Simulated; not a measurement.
This script drives the program's Python interface.

Contents of `ch4brfsi.xyz`:
```text
8

F    -1.19840    1.40540    0.09070
C    -0.34670    0.65590   -0.56300
Si    0.37950   -0.52800    0.59740
Br   -1.17400   -0.27900   -2.00830
H     0.39310    1.30330   -1.06040
H     1.13840    0.18960    1.70350
H     1.44880   -1.39060   -0.05890
H    -0.54860   -1.41370    1.24310
```

`run_scan.py`
```python
import dft as az
import numpy as np


def main() -> None:
    ch4brfsi = az.Crystal.molecule_from_extxyz("ch4brfsi.xyz")

    symbols = [site.symbol for site in ch4brfsi.cartesian_sites]
    start = np.array([site.position_ang for site in ch4brfsi.cartesian_sites])
    axis = (start[5] - start[2]) / np.linalg.norm(start[5] - start[2])
    moving = [5]
    lengths, energies = [1.339, 1.4, 1.46, 1.521, 1.582, 1.643, 1.704, 1.795], []
    for length in lengths:
        xyz = start.copy()
        xyz[moving] += (length - np.linalg.norm(start[5] - start[2])) * axis
        point = az.Crystal.molecule()
        for symbol, place in zip(symbols, xyz):
            point = point.atom(symbol, place.tolist())
        setup = (
            point.calculation()
            .basis(gaussian="def2-SVP")
            .functional("pbe0")
        )
        data = setup.run(threads=1).report
        energies.append(data["free_energy_ev"])
        print(f"r = {length:6.3f} A  E = {energies[-1]:.5f} eV  <S^2> = {abs(data['mean_field']['state']['spin_squared']):.3f}")

    fit = np.polynomial.Polynomial.fit(lengths, np.array(energies) - min(energies), 4).convert()
    roots = [r.real for r in fit.deriv().roots() if abs(r.imag) < 1e-9 and fit.deriv(2)(r.real) > 0]
    r_e = min(roots, key=lambda r: abs(r - lengths[int(np.argmin(energies))]))
    print(f"minimum of the fit at {r_e:.4f} A, force constant {fit.deriv(2)(r_e):.2f} eV/A^2")


if __name__ == "__main__":
    main()
```

It is started by `python run_scan.py`. How long does it take on 1 thread of Arm Neoverse V1 (shared host), and how much memory does it need?

It took about 30 s, with a peak of 0.27 GiB, for 8 runs of the engine.

```console
$ python run_scan.py
r =  1.339 A  E = -81712.59937 eV  <S^2> = 0.000
r =  1.400 A  E = -81712.78518 eV  <S^2> = 0.000
r =  1.460 A  E = -81712.86992 eV  <S^2> = 0.000
r =  1.521 A  E = -81712.87879 eV  <S^2> = 0.000
r =  1.582 A  E = -81712.82778 eV  <S^2> = 0.000
r =  1.643 A  E = -81712.73131 eV  <S^2> = 0.000
r =  1.704 A  E = -81712.60072 eV  <S^2> = 0.000
r =  1.795 A  E = -81712.36117 eV  <S^2> = 0.000
minimum of the fit at 1.4978 A, force constant 17.85 eV/A^2
```

Reading the output:
- Total energies depend on the basis set; only differences at equal settings carry meaning.
- The rest of the molecule is held rigid at a force-field or estimated start geometry, and the basis set is modest; single-reference methods fail as a bond breaks.
- The orbitals are restricted, so S² is zero by construction.
